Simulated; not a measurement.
# AlGa2As3: properties of a relaxed candidate

Aim: for this structure of AlGa2As3, see whether it has a gap, which orbitals make up the states near it and how charge is shared, tighten the relaxation and compute its phonons.

Method: DFT PBE, scalar-relativistic, plane waves, PAW.

## (1) Starting point

The structure is hexagonal, space group P6_3mc (No. 186). Conventional cell: a = 4.048 Å, b = 4.048 Å, c = 19.990 Å, α = 90.00°, β = 90.00°, γ = 120.00°. Around Al (site symmetry 3m) lie 4 As at 2.48 to 2.49 Å. Ga (site symmetry 3m) is surrounded by 4 As at 2.48 to 2.50 Å. Around Ga (site symmetry 3m) lie 4 As at 2.49 to 2.50 Å. Around As (site symmetry 3m) lie 4 Ga at 2.48 to 2.50 Å. As (site symmetry 3m) is surrounded by 3 Ga at 2.49 Å and 1 Al at 2.49 Å. As (site symmetry 3m) has 3 Al at 2.48 Å and 1 Ga at 2.50 Å in its first shell of neighbours.

Coordinates:

```cif
data_structure
_symmetry_space_group_name_H-M 'P6_3mc'
_symmetry_Int_Tables_number 186
_cell_length_a 4.0477
_cell_length_b 4.0477
_cell_length_c 19.9903
_cell_angle_alpha 90.000
_cell_angle_beta 90.000
_cell_angle_gamma 120.000
_cell_volume 283.65
loop_
_atom_site_label
_atom_site_type_symbol
_atom_site_symmetry_multiplicity
_atom_site_Wyckoff_symbol
_atom_site_fract_x
_atom_site_fract_y
_atom_site_fract_z
_atom_site_occupancy
Al1 Al 2 b 0.33333 0.66667 0.33290 1
Ga1 Ga 2 b 0.33333 0.66667 0.66690 1
Ga2 Ga 2 b 0.33333 0.66667 0.99999 1
As1 As 2 b 0.33333 0.66667 0.12482 1
As2 As 2 b 0.33333 0.66667 0.45759 1
As3 As 2 b 0.33333 0.66667 0.79180 1
```

The cell was relaxed beforehand at this level, from a generated guess; it is a trial structure. At a tolerance of 0.02 Å it has space group P6_3mc (No. 186); it has 23.64 Å³/atom, an uncorrected energy of -0.39 eV/atom over the elements.

## (2) Electronic structure at the relaxed geometry

Input file input.yaml:

```yaml
crystal:
  lattice:
    - [4.0477417346, 2.89e-08, 0.0]
    - [-2.0238708923, 3.5054471556, 0.0]
    - [0.0, 0.0, 19.9902996]
  atoms:
    - { symbol: Al, position: [0.3333333333, 0.6666666667, 0.3329] }
    - { symbol: Al, position: [0.6666666667, 0.3333333333, 0.8329] }
    - { symbol: Ga, position: [0.3333333333, 0.6666666667, 0.666898] }
    - { symbol: Ga, position: [0.3333333333, 0.6666666667, 0.999988] }
    - { symbol: Ga, position: [0.6666666667, 0.3333333333, 0.166898] }
    - { symbol: Ga, position: [0.6666666667, 0.3333333333, 0.499988] }
    - { symbol: As, position: [0.3333333333, 0.6666666667, 0.124824] }
    - { symbol: As, position: [0.3333333333, 0.6666666667, 0.457593] }
    - { symbol: As, position: [0.3333333333, 0.6666666667, 0.791798] }
    - { symbol: As, position: [0.6666666667, 0.3333333333, 0.291798] }
    - { symbol: As, position: [0.6666666667, 0.3333333333, 0.624824] }
    - { symbol: As, position: [0.6666666667, 0.3333333333, 0.957593] }
basis:
  ecutwfc: 420
kpoints:
  mp_grid: { grid: [12, 12, 2] }
  band_path:
    path:
      - [[0.0, 0.0, 0.0], [0.5, 0.0, 0.0], [0.33333333, 0.33333333, 0.0], [0.0, 0.0, 0.0], [0.0, 0.0, 0.5], [0.5, 0.0, 0.5], [0.33333333, 0.33333333, 0.5], [0.0, 0.0, 0.5]]
      - [[0.5, 0.0, 0.5], [0.5, 0.0, 0.0]]
      - [[0.33333333, 0.33333333, 0.5], [0.33333333, 0.33333333, 0.0]]
    npoints: 10
hamiltonian:
  xc: pbe
scf:
  occupations: { method: gaussian, width: 0.02 }
  n_extra_bands: 30
output:
  forces: true
  stress: true
  eigenvalues: true
  populations: true
  dos: { projected: true, de: 0.02, nscf_kmesh: { grid: [18, 18, 3] } }
  bader: false
  write_density: true
  write_potential: true
  elf: true
  volumetric_format: npy
```

Launch:

```
dft run input.yaml --threads 4 --pin off --max-ram 8192MiB --backend cpu --events-out ev --progress --plain --runs-dir out
```

The program printed:

```text
Warning: RAYON_NUM_THREADS=4 ignored (pool sized by the plan → 4); use --threads N
scf.n_extra_bands = 30 over 74 filled bands (N_el = 148.0): the run solves 104 bands
Engine: dft, aarch64-unknown-linux-gnu
Pseudopotentials: kind: paw
Pseudopotential: Al, paw, valence charge 3, recommended cutoff 420 eV (normal), Al.paw
Pseudopotential: Ga, paw, valence charge 13, recommended cutoff 420 eV (normal), Ga.paw
Pseudopotential: As, paw, valence charge 15, recommended cutoff 420 eV (normal), As.paw
Functional definition: PBE
  parameter kappa = 0.804
  parameter beta = 0.06672455060314922
  exchange = pbe_x(kappa = kappa, mu = beta*pi^2/3)
  correlation = pbe_c(beta = beta)
Crystal: 12 atoms, lattice volume = 283.645 Å³
Basis set: ecut = 420 eV, 5539 PW (Γ), exchange–correlation on 60×60×270 points (8 copies of the dense FFT grid, shifted against one another)
Bands: 104, of which v1, the nominal top of the filled ones, is band 74 counted from 1 (73 counted from 0)
Symmetry: 12 space group operations
Space group: P63mc (ITA 186), of the structure as read, at distance tolerance 6.6e-5 Å
k-points: 38 of 288
Non-local potential: Al, projectors of the file, l = 0: 2, l = 1: 2, l = 2: 1
Non-local potential: Ga, projectors of the file, l = 0: 2, l = 1: 2, l = 2: 3, l = 3: 1
Non-local potential: As, projectors of the file, l = 0: 2, l = 1: 2, l = 2: 3, l = 3: 1
PAW form: soft (Blöchl's): semilocal exchange-correlation on the pseudo side does not see the compensation charge
PAW one-centre angular grid: Al, 110 points (default); XC on 64 Gauss nodes
PAW one-centre angular grid: Ga, 590 points (default); XC on 64 Gauss nodes
PAW one-centre angular grid: As, 590 points (default); XC on 64 Gauss nodes
Initial density: superposition of atomic densities (neutral atoms: chi_scale 0, normalization atom), corrected by the library's trained network
Initial wavefunctions: pseudopotential atomic-orbital guess
Functional: x = pbe(κ = 0.804, μ = 0.2195149727645171), c = pbe(β = 0.06672455060314922)
SCF iter   1: F=—  HF=-45348.544227 eV  |F-HF|=—  |Δ(HF+E_count)|=         —  Δρ=1.52e-3  dr2=1.66e-2  ethr=1.77e-3  ⟨swp⟩=6.0  Hψ=15465  notcnv=0  defer=66
preconditioner: auto → Resta (q_TF=auto, 2.448 Å⁻¹)  ε∞=2.9  [insulator: Δε(μ)=0.514 eV  Ē_g=15.049 eV  σ=0.020 eV  W_gap=1.00  n_scr=80 (ndim 8)  ℏωp=20.7 eV  f_vac=0.064  D(μ)=0.00/eV (n_scr^D=0)  ε∞_Penn≈2.9]
SCF iter   2: F=—  HF=-45348.537488 eV  |F-HF|=—  |Δ(HF+E_count)|=   6.74e-3  Δρ=7.87e-4  dr2=2.65e-3  ethr=1.12e-5  ⟨swp⟩=2.0  Hψ=6454  notcnv=0  defer=914
SCF iter   3: F=—  HF=-45348.537238 eV  |F-HF|=—  |Δ(HF+E_count)|=   2.50e-4  Δρ=3.64e-4  dr2=5.86e-4  ethr=1.79e-6  ⟨swp⟩=2.0  Hψ=4717  notcnv=0  defer=914
SCF iter   4: F=—  HF=-45348.537277 eV  |F-HF|=—  |Δ(HF+E_count)|=   3.92e-5  Δρ=1.39e-4  dr2=8.68e-5  ethr=3.96e-7  ⟨swp⟩=2.0  Hψ=4710  notcnv=0  defer=914
SCF iter   5: F=—  HF=-45348.537404 eV  |F-HF|=—  |Δ(HF+E_count)|=   1.27e-4  Δρ=4.13e-5  dr2=8.33e-6  ethr=5.86e-8  ⟨swp⟩=2.0  Hψ=3946  notcnv=0  defer=914
SCF iter   6: F=—  HF=-45348.537413 eV  |F-HF|=—  |Δ(HF+E_count)|=   8.81e-6  Δρ=1.65e-5  dr2=9.21e-7  ethr=5.63e-9  ⟨swp⟩=2.0  Hψ=5825  notcnv=0  defer=914
SCF iter   7: F=-45348.537413 eV  HF=-45348.537413 eV  |F-HF|=1.45e-7  |Δ(HF+E_count)|=   4.43e-7  Δρ=5.43e-6  dr2=7.37e-8  ethr=6.76e-11  ⟨swp⟩=11.9  Hψ=28622  notcnv=0
SCF 1 converged in 7 iterations: F = -45348.537413 eV  dr2 = 7.37e-8
NSCF: frozen V_eff on 93 k-points
NSCF: frozen V_eff on 74 k-points
SCF converged after 7 iterations
Free energy (F): -45348.537413 eV
Harris-Foulkes:  -45348.537413 eV  (|F-HF|=1.45e-7)
Internal energy: -45348.537413 eV  (E = F + TS)
E sigma→0 (E₀):  -45348.537413 eV
Fermi energy:    7.395353 eV
--- Per-component energies (eV) ---
  E_band       = -1869.936835
  E_kinetic    = 1124.397724
  E_local      = -21619.171487  (includes V_loc(G=0)·N_el)
  E_nonlocal   = -2302.640176
  E_hartree    = 10977.517871
  E_xc         = -828.451445
  E_vxc        = -762.016965  (∫ρ·V_xc dr)
  E_paw        = -19904.475353  (= ΣΔE_a)
  E_vpaw       = -265.544354  (= ΣTr[D̂ρ^β])
  E_aug_tail   = -0.000388  (compensation charges beyond the density's cutoff)
  E_ewald      = -12795.714159
  E_smearing   = -0.000000  (= −TS)
  E_closure    = -0.000000  (closes the sum)
  Σ components = -45348.537413   (vs F -45348.537413, Δ=0.00e0)
--- Forces (eV/Å), atoms counted from 1 ---
  atom   1  Al     0.00000000     0.00000000     0.00104345
  atom   2  Al    -0.00000000    -0.00000000     0.00104345
  atom   3  Ga     0.00000000    -0.00000000     0.00055201
  atom   4  Ga     0.00000000     0.00000000     0.00001696
  atom   5  Ga    -0.00000000     0.00000000     0.00055201
  atom   6  Ga    -0.00000000    -0.00000000     0.00001696
  atom   7  As     0.00000000     0.00000000    -0.00060122
  atom   8  As     0.00000000     0.00000000    -0.00073044
  atom   9  As     0.00000000     0.00000000    -0.00030177
  atom  10  As    -0.00000000    -0.00000000    -0.00030177
  atom  11  As    -0.00000000    -0.00000000    -0.00060122
  atom  12  As    -0.00000000    -0.00000000    -0.00073044
  max |Σ_I F_I| component: 4.20e-5 eV/Å
--- Stress (GPa, compression-positive) ---
       -0.016933      -0.000000       0.000000
       -0.000000      -0.016933       0.000000
        0.000000       0.000000       0.011199
  P = ⅓ Tr σ = -0.0076 GPa (-0.076 kbar)
--- Band table (eV; the first three rows and the last of 38) ---
  k-point 0: bands = ["-27.9193", "-27.9193", "-27.9176", "-27.9176", "-27.9176", "-27.9176", "-27.9100", "-27.9100", "-27.9100", "-27.9100", "-27.8455", "-27.8455", "-27.8455", "-27.8455", "-27.8265", "-27.8265", "-27.8251", "-27.8251", "-27.8251", "-27.8251", "-27.7114", "-27.7114", "-27.6992", "-27.6992", "-27.6992", "-27.6992", "-27.6789", "-27.6789", "-27.6789", "-27.6789", "-7.6040", "-7.6039", "-7.5705", "-7.5703", "-7.5501", "-7.5501", "-7.5501", "-7.5501", "-7.5424", "-7.5424", "-7.5424", "-7.5424", "-7.4912", "-7.4912", "-7.4912", "-7.4912", "-7.4835", "-7.4835", "-7.4835", "-7.4835", "-5.1495", "-4.9519", "-4.7630", "-4.2057", "-4.0439", "-3.6090", "0.9490", "1.8693", "2.2659", "4.2846", "4.7235", "5.9933", "5.9933", "6.1426", "6.1426", "6.3212", "6.3212", "6.6923", "6.6923", "6.8892", "6.8892", "6.9498", "7.1332", "7.1332", "7.6570", "8.0022", "8.2082", "8.8409", "8.8422", "9.4590", "10.7578", "10.7578", "11.0322", "11.0322", "11.1318", "11.1662", "11.1662", "11.4285", "11.7703", "11.8386", "11.8386", "11.9942", "11.9942", "12.4982", "12.4982", "14.0307", "14.3520", "14.7496", "14.7836", "14.7836", "15.1328", "15.2550", "15.3955", "15.3955"]
  k-point 1: bands = ["-27.9193", "-27.9193", "-27.9176", "-27.9176", "-27.9176", "-27.9176", "-27.9100", "-27.9100", "-27.9100", "-27.9100", "-27.8455", "-27.8455", "-27.8455", "-27.8455", "-27.8265", "-27.8265", "-27.8251", "-27.8251", "-27.8251", "-27.8251", "-27.7114", "-27.7114", "-27.6992", "-27.6992", "-27.6992", "-27.6992", "-27.6789", "-27.6789", "-27.6789", "-27.6789", "-7.6040", "-7.6040", "-7.5704", "-7.5704", "-7.5501", "-7.5501", "-7.5501", "-7.5501", "-7.5424", "-7.5424", "-7.5424", "-7.5424", "-7.4912", "-7.4912", "-7.4912", "-7.4912", "-7.4835", "-7.4835", "-7.4835", "-7.4835", "-5.0831", "-5.0831", "-4.5190", "-4.5190", "-3.7604", "-3.7604", "1.2463", "1.2463", "3.1964", "3.1964", "5.8941", "5.8941", "6.0461", "6.0461", "6.0461", "6.0461", "6.4954", "6.4954", "6.4954", "6.4954", "7.0444", "7.0444", "7.0444", "7.0444", "8.0489", "8.0489", "8.4858", "8.4858", "9.1629", "9.1629", "10.8440", "10.8440", "10.8440", "10.8440", "11.0666", "11.0666", "11.4739", "11.4739", "11.4739", "11.4739", "12.3244", "12.3244", "12.3244", "12.3244", "12.8574", "12.8574", "14.7919", "14.7919", "15.0041", "15.0041", "15.0041", "15.0041", "15.4526", "15.4526"]
  k-point 2: bands = ["-27.9193", "-27.9193", "-27.9177", "-27.9177", "-27.9176", "-27.9176", "-27.9100", "-27.9100", "-27.9100", "-27.9100", "-27.8455", "-27.8455", "-27.8455", "-27.8455", "-27.8264", "-27.8264", "-27.8251", "-27.8251", "-27.8251", "-27.8251", "-27.7113", "-27.7113", "-27.6992", "-27.6992", "-27.6992", "-27.6992", "-27.6789", "-27.6789", "-27.6788", "-27.6788", "-7.6060", "-7.6059", "-7.5712", "-7.5708", "-7.5524", "-7.5521", "-7.5486", "-7.5485", "-7.5414", "-7.5414", "-7.5407", "-7.5407", "-7.4920", "-7.4919", "-7.4911", "-7.4911", "-7.4845", "-7.4844", "-7.4833", "-7.4833", "-5.0838", "-4.8864", "-4.7030", "-4.1476", "-3.9920", "-3.5609", "0.9848", "1.8689", "2.2771", "4.1586", "4.5921", "5.3844", "5.6126", "5.7221", "5.8635", "6.0261", "6.1884", "6.1914", "6.3204", "6.4560", "6.5942", "6.7769", "6.8920", "7.0473", "8.4359", "8.6053", "8.7919", "9.2650", "9.3391", "9.8695", "10.6440", "10.6920", "10.8833", "10.9168", "11.2303", "11.2867", "11.3733", "11.6219", "11.6982", "11.8324", "11.9193", "12.0812", "12.2470", "12.4480", "12.7573", "14.0473", "14.1125", "14.4055", "14.6478", "14.9300", "15.1517", "15.2487", "15.2683", "15.5528"]
  k-point 37: bands = ["-27.9186", "-27.9186", "-27.9176", "-27.9176", "-27.9173", "-27.9173", "-27.9098", "-27.9098", "-27.9098", "-27.9098", "-27.8450", "-27.8450", "-27.8448", "-27.8448", "-27.8258", "-27.8258", "-27.8253", "-27.8253", "-27.8252", "-27.8252", "-27.7106", "-27.7106", "-27.6995", "-27.6995", "-27.6993", "-27.6993", "-27.6783", "-27.6783", "-27.6782", "-27.6782", "-7.6360", "-7.6360", "-7.6089", "-7.6089", "-7.5487", "-7.5487", "-7.5350", "-7.5350", "-7.5226", "-7.5226", "-7.5223", "-7.5223", "-7.4929", "-7.4929", "-7.4925", "-7.4925", "-7.4892", "-7.4892", "-7.4855", "-7.4855", "-3.2234", "-3.2234", "-3.1047", "-3.1047", "-3.0638", "-3.0638", "0.7832", "0.7832", "0.9977", "0.9977", "1.8458", "1.8458", "3.0316", "3.0316", "3.5976", "3.5976", "4.3917", "4.3917", "4.6080", "4.6080", "4.6444", "4.6444", "5.5937", "5.5937", "9.2953", "9.2953", "9.7376", "9.7376", "10.9748", "10.9748", "11.2910", "11.2910", "11.8190", "11.8190", "13.1995", "13.1995", "13.2523", "13.2523", "13.3943", "13.3943", "13.5463", "13.5463", "14.4709", "14.4709", "14.5713", "14.5713", "14.7554", "14.7554", "14.8636", "14.8636", "15.7067", "15.7067", "15.7507", "15.7507"]
--- Löwdin populations: 12 sites ---
  site symbol       q [e]
     0     Al      2.6118
     1     Al      2.6118
     2     Ga     12.9289
     3     Ga     12.9274
     4     Ga     12.9289
     5     Ga     12.9274
     6     As     15.0243
     7     As     15.1058
     8     As     15.2668
     9     As     15.2668
    10     As     15.0243
    11     As     15.1058
  spilling = 0.001823 (of n_electrons = 148.000000)
```

It took 2.9 min on 4 threads of Arm Neoverse V1, shared host; peak memory 2.2 GiB.

Per atom:

```csv
atom,Löwdin electrons
Al1,2.61
Al2,2.61
Ga3,12.93
Ga4,12.93
Ga5,12.93
Ga6,12.93
As7,15.02
As8,15.11
As9,15.27
As10,15.27
As11,15.02
As12,15.11
```

The Löwdin counts miss 0.27 of the 148 electrons, which the atomic orbitals do not span, so they are no charges.

bands.tsv at the labelled points (eV, zero at the valence-band top; the bands nearest the gap):

```tsv
point	band 71	band 72	band 73	band 74	band 75	band 76	band 77	band 78
Γ	-0.24	-0.18	0.00	0.00	0.52	0.87	1.07	1.71
M	-1.59	-1.56	-1.49	-1.08	1.02	1.33	1.62	1.68
K	-1.92	-1.92	-1.87	-1.87	2.28	2.55	2.55	2.95
Γ	-0.24	-0.18	0.00	0.00	0.52	0.87	1.07	1.71
A	-0.09	-0.09	-0.09	-0.09	0.92	0.92	1.35	1.35
L	-1.88	-1.88	-1.21	-1.21	1.36	1.36	1.53	1.53
H	-2.49	-2.49	-1.54	-1.54	2.16	2.16	2.60	2.60
A	-0.09	-0.09	-0.09	-0.09	0.92	0.92	1.35	1.35
L	-1.88	-1.88	-1.21	-1.21	1.36	1.36	1.53	1.53
M	-1.59	-1.56	-1.49	-1.08	1.02	1.33	1.62	1.68
H	-2.49	-2.49	-1.54	-1.54	2.16	2.16	2.60	2.60
K	-1.92	-1.92	-1.87	-1.87	2.28	2.55	2.55	2.95
```

Highest filled and lowest empty level along the path:

```
distance (1/Å)  highest filled (eV)  lowest empty (eV)
          0.00                 0.00               0.52
          0.36                -0.43               1.82
          0.72                -0.99               1.11
          1.00                -1.28               1.21
          1.21                -1.59               1.96
          1.41                -1.87               2.28
          1.83                -1.27               2.00
          2.24                -0.19               1.64
          2.48                 0.00               0.60
          2.54                -0.03               0.87
          2.61                -0.09               0.92
          2.96                -0.54               1.81
          3.32                -1.12               1.42
          3.61                -1.42               1.54
          3.81                -1.62               2.06
          4.02                -1.54               2.16
          4.43                -1.27               2.48
          4.85                -0.30               1.81
          5.07                -1.18               1.31
          5.13                -1.11               1.12
          5.20                -1.08               1.02
          5.24                -1.56               2.19
          5.31                -1.68               2.33
          5.37                -1.87               2.28
```

States per cell in windows of 1 eV, from dos.tsv and pdos.tsv (zero at the valence-band top):

| from | to | total | Al 3s | Al 3p | Ga 4s | Ga 4p | As 4s | As 4p |
| --- | --- | --- | --- | --- | --- | --- | --- | --- |
| -6 | -5 | 4.39 | 0.64 | 0.12 | 1.02 | 0.21 | 0.29 | 2.07 |
| -5 | -4 | 2.29 | 0.33 | 0.09 | 0.33 | 0.12 | 0.26 | 1.14 |
| -4 | -3 | 5.22 | 0.14 | 0.55 | 0.24 | 1.12 | 0.18 | 2.94 |
| -3 | -2 | 8.05 | 0.12 | 0.81 | 0.18 | 1.69 | 0.13 | 5.06 |
| -2 | -1 | 9.72 | 0.06 | 0.81 | 0.10 | 1.81 | 0.07 | 6.77 |
| -1 | 0 | 2.46 | 0.00 | 0.11 | 0.01 | 0.37 | 0.01 | 1.92 |
| 0 | 1 | 0.01 | 0.00 | 0.00 | 0.00 | 0.00 | 0.00 | 0.00 |
| 1 | 2 | 3.17 | 0.12 | 0.38 | 0.70 | 0.64 | 0.43 | 0.68 |
| 2 | 3 | 7.01 | 0.56 | 0.87 | 1.06 | 1.39 | 0.80 | 1.72 |
| 3 | 4 | 7.29 | 0.38 | 1.13 | 0.48 | 2.16 | 0.44 | 1.67 |
| 4 | 5 | 8.49 | 0.33 | 1.44 | 0.30 | 2.86 | 0.32 | 1.91 |
| 5 | 6 | 7.47 | 0.19 | 1.13 | 0.20 | 2.43 | 0.29 | 1.65 |

A further 116 or so states lie below the table's range.

Density in a lattice plane of the grid's cell (edges 4.05 and 19.99 Å, at 0.333 of the third edge), which holds Al and Ga and As.

Values in e/Å³, 12 rows by 6 columns:
```
 0.09  0.04  0.10  0.44  1.11  0.44
 0.19  0.16  0.19  0.15  0.06  0.16
 0.09  0.13  0.09  0.05  0.04  0.05
 0.20  0.17  0.21  0.41  0.91  0.41
 0.09  0.04  0.09  0.42  1.08  0.42
 0.20  0.15  0.20  1.55 52.25  1.53
 0.09  0.13  0.09  0.06  0.04  0.06
 0.19  0.12  0.19  0.43  0.89  0.43
 0.09  0.04  0.09  0.41  0.91  0.41
 0.20  0.15  0.21  1.47 47.46  1.46
 0.09  0.13  0.09  0.05  0.05  0.05
 0.20  0.17  0.20  0.40  0.74  0.40
```
Columns run along the first of these edges and rows up along the second, over one cell in 6 and 12 even steps from the bottom left corner. Atoms in the plane (fractional): Al at (0.67, 0.83), Ga at (0.67, 0.17), Ga at (0.67, 0.50), As at (0.67, 0.29), As at (0.67, 0.62), As at (0.67, 0.96).

ELF in the same plane.

Ten even steps from '0' (0.00) to '9' (0.87):
```
626626
202898
545202
878717
353101
222232
737747
515747
101444
555242
666323
242000
525666
838626
303787
212222
767202
565222
121000
525777
```
Columns run along the first of these edges and rows up along the second, over one cell in 6 and 20 even steps from the bottom left corner. Atoms in the plane (fractional): Al at (0.67, 0.83), Ga at (0.67, 0.17), Ga at (0.67, 0.50), As at (0.67, 0.29), As at (0.67, 0.62), As at (0.67, 0.96).

Both are smooth fields of the valence electrons: close to the nuclei they are not physical.

The highest ELF values outside the cores: 0.93 on the Al–As line, 1.1 Å from Al; 0.79 on the As–Ga line, 1.1 Å from As.

## (3) Variant: mp_grid.grid [18, 18, 3], spin_polarized true

input.yaml: that of step 2 with these lines changed.

```diff
@@ -21,9 +21,3 @@
 kpoints:
-  mp_grid: { grid: [12, 12, 2] }
-  band_path:
-    path:
-      - [[0.0, 0.0, 0.0], [0.5, 0.0, 0.0], [0.33333333, 0.33333333, 0.0], [0.0, 0.0, 0.0], [0.0, 0.0, 0.5], [0.5, 0.0, 0.5], [0.33333333, 0.33333333, 0.5], [0.0, 0.0, 0.5]]
-      - [[0.5, 0.0, 0.5], [0.5, 0.0, 0.0]]
-      - [[0.33333333, 0.33333333, 0.5], [0.33333333, 0.33333333, 0.0]]
-    npoints: 10
+  mp_grid: { grid: [18, 18, 3] }
 hamiltonian:
@@ -32,13 +26,7 @@
   occupations: { method: gaussian, width: 0.02 }
-  n_extra_bands: 30
 output:
   forces: true
+  eigenvalues: true
   stress: true
-  eigenvalues: true
-  populations: true
-  dos: { projected: true, de: 0.02, nscf_kmesh: { grid: [18, 18, 3] } }
-  bader: false
-  write_density: true
-  write_potential: true
-  elf: true
-  volumetric_format: npy
+magnetization:
+  spin_polarized: true
```

Launch:

```
dft run input.yaml --threads 4 --pin off --max-ram 8192MiB --backend cpu --events-out ev --progress --plain --runs-dir out
```

The program printed (excerpt; [...] marks lines left out):

```text
Warning: RAYON_NUM_THREADS=4 ignored (pool sized by the plan → 4); use --threads N
[...]
Pseudopotentials: kind: paw
Pseudopotential: Al, paw, valence charge 3, recommended cutoff 420 eV (normal), Al.paw
Pseudopotential: Ga, paw, valence charge 13, recommended cutoff 420 eV (normal), Ga.paw
Pseudopotential: As, paw, valence charge 15, recommended cutoff 420 eV (normal), As.paw
Functional definition: PBE
[...]
Crystal: 12 atoms, lattice volume = 283.645 Å³
[...]
  atom   5  Ga    -0.00000000    -0.00000000     0.00039478
  atom   6  Ga    -0.00000000    -0.00000000    -0.00040831
  atom   7  As     0.00000000     0.00000000    -0.00023403
  atom   8  As     0.00000000     0.00000000    -0.00045219
[...]
--- Stress (GPa, compression-positive) ---
       -0.013602      -0.000000       0.000000
       -0.000000      -0.013602       0.000000
        0.000000       0.000000       0.016903
  P = ⅓ Tr σ = -0.0034 GPa (-0.034 kbar)
--- Band table (eV; the first three rows and the last of 148) ---
[...]
```

Run time: 86 s. Hardware: 4 threads of Arm Neoverse V1, shared host; peak memory 2.4 GiB.

```csv
run,ending,energy change,pressure (GPa),gap (eV),force (eV/Å),cycles,time
step 2,converged,0,0.0,0.52,0.00,7,2.9 min
variant,converged,-0.1 meV/atom,0.0,0.52,0.00,11,86 s
```


(Part 1 of 3 ends here.)
